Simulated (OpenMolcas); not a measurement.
**Ir³⁺ among point charges: CASSCF and CASPT2 levels and susceptibility**

Aim: the splitting of the states of Ir³⁺ in the field of 6 point charges, its lowest levels with spin-orbit coupling and its magnetic susceptibility.

The numbers are computed with OpenMolcas 26.06 (state-averaged CASSCF and CASPT2, spin-orbit coupling by RASSI with atomic mean-field integrals), except any that are marked as measured or tabulated.

## 1. Starting point

```
Species                           : Ir³⁺ (iridium, Z = 77, 74 electrons)
Basis                             : ANO-RCC-VDZP [7s6p4d2f], 59 functions
Scalar Hamiltonian                : DKH2, point nucleus
Inactive shells                   : 1s 2s 2p 3s 3p 3d 4s 4p 4d 4f 5s 5p
Active space                      : 6 electrons in 5 orbitals (5d)
Some configurations of this space : 5d6
Orbitals                          : optimised for each spin and parity, averaged over all roots
```

Outer shells as boxes (Hund's rule):

5d6
```
5d [↑↓][↑ ][↑ ][↑ ][↑ ]
```

The ion sits among 6 point charges of -1.7 e arranged as an octahedron (Oh), 1.75 Å from the ion.

The work runs as a chain of OpenMolcas steps in one folder; each step below is one input file. Labels, J, g values, rates, χT and fits are worked out afterwards by a script from the matrices that RASSI stores. The input lists half of the charges; inversion (Group=XYZ) makes the rest.

## 2. Basis and integrals

The input, a.inp:

```
&GATEWAY
Coord
1

Ir 0.0 0.0 0.0
Basis=ANO-RCC-VDZP
Group=XYZ
NoMove
AngMom=0.0 0.0 0.0
AMFI
XField
3 Angstrom 0
1.750000 0.000000 0.000000 -1.700000
0.000000 1.750000 0.000000 -1.700000
0.000000 0.000000 1.750000 -1.700000
&SEWARD
```

On the command line:

```console
OMP_NUM_THREADS=1 MOLCAS_MEM=1689 MOLCAS_PROJECT=a pymolcas a.inp > a.log
```

The log of the run:

```text
Basis set label: IR.ANO-RCC...7S6P4D2F.

      Electronic valence basis set:
      ------------------
      Associated Effective Charge  77.000000 au
      Associated Actual Charge     77.000000 au
      Nuclear Model: Point charge

      Shell  nPrim  nBasis  Cartesian Spherical Contaminant
         s      24       7        X
         p      21       6        X
         d      15       4                 X
         f      11       2                 X
                  Relativistic Douglas-Kroll-Hess integrals:
                    - DKH order of Hamiltonian: 2
                    - DKH order of Properties : 0
                  Atomic mean-field integrals
```

## 3. CASSCF: quintets of even parity, 5 roots

The input, a.inp:

```
&RASSCF
FileOrb=start.orb
Symmetry=1
Spin=5
nActEl=6 0 0
Inactive=15 19
Ras2=5 0
CIRoot=5 5 1
SDav=5
CIMx=300
Iter=120 100
PrWF=0.3
OrbListing=Nothing
MaxOrb=0
>>> COPY $Project.JobIph JOB001
```

On the command line:

```console
OMP_NUM_THREADS=1 MOLCAS_MEM=1689 MOLCAS_PROJECT=a pymolcas a.inp > a.log
```

start.orb holds the contracted functions of the basis, ordered by shell, or the orbitals of the step before.

The log of the run (excerpt; [...] marks lines left out):

```text
[...]
      Number of active orbitals                  5
[...]
      Spin quantum number                      2.0
[...]
      Active orbitals                            5   0
[...]
      Number of CSFs                             5
      Number of root(s) required                 5
[...]
      Convergence after  9 iterations
[...]
      Natural orbitals and occupation numbers for root  1
      sym 1:   1.000000   1.000000   1.000000   2.000000   1.000000
      Natural orbitals and occupation numbers for root  2
      sym 1:   2.000000   1.000000   1.000000   1.000000   1.000000
      Natural orbitals and occupation numbers for root  3
      sym 1:   1.000000   2.000000   1.000000   1.000000   1.000000
::    RASSCF root number  1 Total energy: -17818.11665314
::    RASSCF root number  2 Total energy: -17818.11665314
::    RASSCF root number  3 Total energy: -17818.11665314
::    RASSCF root number  4 Total energy: -17818.02090479
::    RASSCF root number  5 Total energy: -17818.02090479
```

## 4. CASSCF: triplets of even parity, 45 roots

The input, a.inp:

```
&RASSCF
FileOrb=start.orb
Symmetry=1
Spin=3
nActEl=6 0 0
Inactive=15 19
Ras2=5 0
CIRoot=45 45 1
SDav=45
CIMx=300
Iter=120 100
PrWF=0.3
OrbListing=Nothing
MaxOrb=0
>>> COPY $Project.JobIph JOB002
```

The log of the run (excerpt; [...] marks lines left out):

```text
[...]
      Number of active orbitals                  5
[...]
      Spin quantum number                      1.0
[...]
      Active orbitals                            5   0
[...]
      Number of CSFs                            45
      Number of root(s) required                45
[...]
      Convergence after  7 iterations
[...]
      Natural orbitals and occupation numbers for root  1
      sym 1:   1.158866   1.972127   0.868181   1.830375   0.170451
      Natural orbitals and occupation numbers for root  2
      sym 1:   1.971778   1.125473   0.135781   1.863919   0.903049
      Natural orbitals and occupation numbers for root  3
      sym 1:   1.936420   1.052948   0.979303   1.971448   0.059882
::    RASSCF root number  1 Total energy: -17818.10908826
::    RASSCF root number  2 Total energy: -17818.10908826
::    RASSCF root number  3 Total energy: -17818.10908826
[...]
::    RASSCF root number 27 Total energy: -17817.93286265
::    RASSCF root number 28 Total energy: -17817.93286265
::    RASSCF root number 29 Total energy: -17817.93286265
::    RASSCF root number 30 Total energy: -17817.92898860
```

## 5. Reference wave functions, singlets of even parity, 50 roots

The input, a.inp:

```
&RASSCF
FileOrb=start.orb
Symmetry=1
Spin=1
nActEl=6 0 0
Inactive=15 19
Ras2=5 0
CIRoot=50 50 1
SDav=50
CIMx=300
Iter=120 100
PrWF=0.3
OrbListing=Nothing
MaxOrb=0
>>> COPY $Project.JobIph JOB003
```

The log of the run (excerpt; [...] marks lines left out):

```text
[...]
      Number of active orbitals                  5
[...]
      Spin quantum number                      0.0
[...]
      Active orbitals                            5   0
[...]
      Number of CSFs                            50
      Number of root(s) required                50
[...]
      Convergence after  6 iterations
[...]
      Natural orbitals and occupation numbers for root  1
      sym 1:   1.979987   1.979987   0.030019   1.979987   0.030019
      Natural orbitals and occupation numbers for root  2
      sym 1:   1.984143   1.986161   0.998929   1.004461   0.026305
      Natural orbitals and occupation numbers for root  3
      sym 1:   1.004646   1.986155   0.026488   1.983965   0.998745
::    RASSCF root number  1 Total energy: -17818.14657211
::    RASSCF root number  2 Total energy: -17818.07468078
::    RASSCF root number  3 Total energy: -17818.07468078
[...]
::    RASSCF root number 27 Total energy: -17817.89406838
::    RASSCF root number 28 Total energy: -17817.89025791
::    RASSCF root number 29 Total energy: -17817.88196635
::    RASSCF root number 30 Total energy: -17817.87683265
```

## 6. RASSI: spin-orbit coupling between the states

The input, a.inp:

```
&RASSI
NrOfJobIphs=3 5 45 50
1 2 3 4 5
1 2 3 4 5 6 7 8 9 10 11 12 13 14 15 16 17 18 19 20 21 22 23 24 25 26 27
28 29 30 31 32 33 34 35 36 37 38 39 40 41 42 43 44 45
1 2 3 4 5 6 7 8 9 10 11 12 13 14 15 16 17 18 19 20 21 22 23 24 25 26 27
28 29 30 31 32 33 34 35 36 37 38 39 40 41 42 43 44 45 46 47 48 49 50
IphNames
JOB001
JOB002
JOB003
EJob
SpinOrbit
DIPRint=1.0
SOCoupling=1000.0
Subsets=2
Property=9
'ANGMOM' 1 'ANGMOM' 2 'ANGMOM' 3 'MLTPL  1' 1 'MLTPL  1' 2 'MLTPL  1' 3
'AMFI' 1 'AMFI' 2 'AMFI' 3
SOProperty=3
'ANGMOM' 1 'ANGMOM' 2 'ANGMOM' 3
```

The log of the run (excerpt; [...] marks lines left out):

```text
SPIN-FREE ENERGIES:
  (Shifted by EMIN (a.u.) =     -17818.1465721122)
 SF State       Relative EMIN(au)   Rel lowest level(eV)    D:o, cm**(-1)      L_eff
    51             0.0000000000        0.0000000000              0.0000         4.6
     2             0.0299189698        0.8141366423           6566.4549         2.0
     3             0.0299189698        0.8141366423           6566.4549         2.0
     1             0.0299189698        0.8141366423           6566.4549         2.0
     6             0.0374838519        1.0199875722           8226.7546         3.7
     7             0.0374838519        1.0199875722           8226.7546         3.7
     8             0.0374838519        1.0199875722           8226.7546         3.7
     9             0.0600140532        1.6330655810          13171.5622         3.9
    10             0.0600140532        1.6330655810          13171.5622         3.9
    11             0.0600140532        1.6330655810          13171.5622         3.9
[...]
Eigenvalues of complex Hamiltonian:
   -----------------------------------
  (Shifted by EMIN (a.u.) =     -17818.1465721122)
 SO State       Relative EMIN(au)   Rel lowest level(eV)    D:o, cm**(-1)     J-value
     1            -0.0370494066        0.0000000000              0.0000         3.2
     2            -0.0078261685        0.7952048190           6413.7594         3.0
     3            -0.0078261685        0.7952048189           6413.7594         3.0
     4            -0.0033862900        0.9160200676           7388.2001         2.5
     5            -0.0033862900        0.9160200677           7388.2001         3.4
     6            -0.0033862900        0.9160200675           7388.2001         3.0
     7            -0.0010598302        0.9793262652           7898.7990         2.9
     8            -0.0010598302        0.9793262646           7898.7990         2.8
     9            -0.0010598302        0.9793262646           7898.7990         2.8
    10             0.0096641535        1.2711407284          10252.4414         2.8
    11             0.0096641535        1.2711407283          10252.4414         2.7
[...]
```

Time for these steps: 20 s (1 thread, shared host).

Spin-free states, with their symmetry labels:

| state | degeneracy | E (cm-1) | free-ion L (%) |
| --- | --- | --- | --- |
| 1A1 | 1 | 0 | G (54) |
| 5T2 | 3 | 6566 | D (100) |
| 3T1 | 3 | 8227 | H (45) |
| 3T2 | 3 | 13172 | G (37) |
| 1T1 | 3 | 15778 | I (58) |
| 3T1 | 3 | 24904 | H (69) |
| 1T2 | 3 | 25692 | I (43) |
| 3T2 | 3 | 26149 | H (49) |
| 3E | 2 | 27506 | G (51) |
| 5E | 2 | 27581 | D (100) |
| 3T1 | 3 | 28859 | G (46) |
| 3T2 | 3 | 32695 | D (54) |
| 1T2 | 3 | 34181 | I (56) |
| 1E | 2 | 34349 | G (73) |
| 1A1 | 1 | 35122 | I (51) |
| 3A2 | 1 | 37703 | F (100) |
| 1T1 | 3 | 39999 | G (46) |
| 1A2 | 1 | 40894 | I (52) |
| 1T2 | 3 | 42170 | F (31) |
| 3T1 | 3 | 44129 | H (57) |
| 3E | 2 | 45463 | H (67) |
| 3T2 | 3 | 46904 | F (45) |
| 3A1 | 1 | 47754 | G (100) |
| 1E | 2 | 48327 | D (57) |

With spin-orbit coupling:

```
E (cm-1)  Degeneracy  Label  2S+1
     0.0           1     A1     1
    6414           2      E     3
    7388           3     T1     5
    7899           3     T2     5
   10252           3     T2     5
   12307           1     A1     5
   12401           3     T1     5
   15934           2      E     3
   16794           3     T1     3
   18780           3     T2     5
   19886           2      E     3
   21398           3     T1     3
   21427           3     T2     3
   21881           1     A2     3
   23024           3     T1     3
   23992           1     A1     3
   27582           3     T2     3
   27587           2      E     3
   29417           1     A1     3
   30122           3     T2     3
   30216           3     T1     3
   30603           2      E     3
   30870           1     A2     3
   31633           3     T1     3
```

The table of states holds 24 of 43 computed; the rest, higher up, is left out.

Powder χT (cm³ K/mol): 0.00 at 2 K, 0.00 at 5 K, 0.00 at 10 K, 0.01 at 20 K, 0.02 at 50 K, 0.04 at 100 K, 0.06 at 150 K, 0.08 at 200 K, 0.10 at 250 K, 0.11 at 300 K.

(Part 1 of 2 ends here.)

Of two timed runs behind this, the shorter needed 6.7 s of wall time and the longer 20 s, on one thread (processor not recorded).
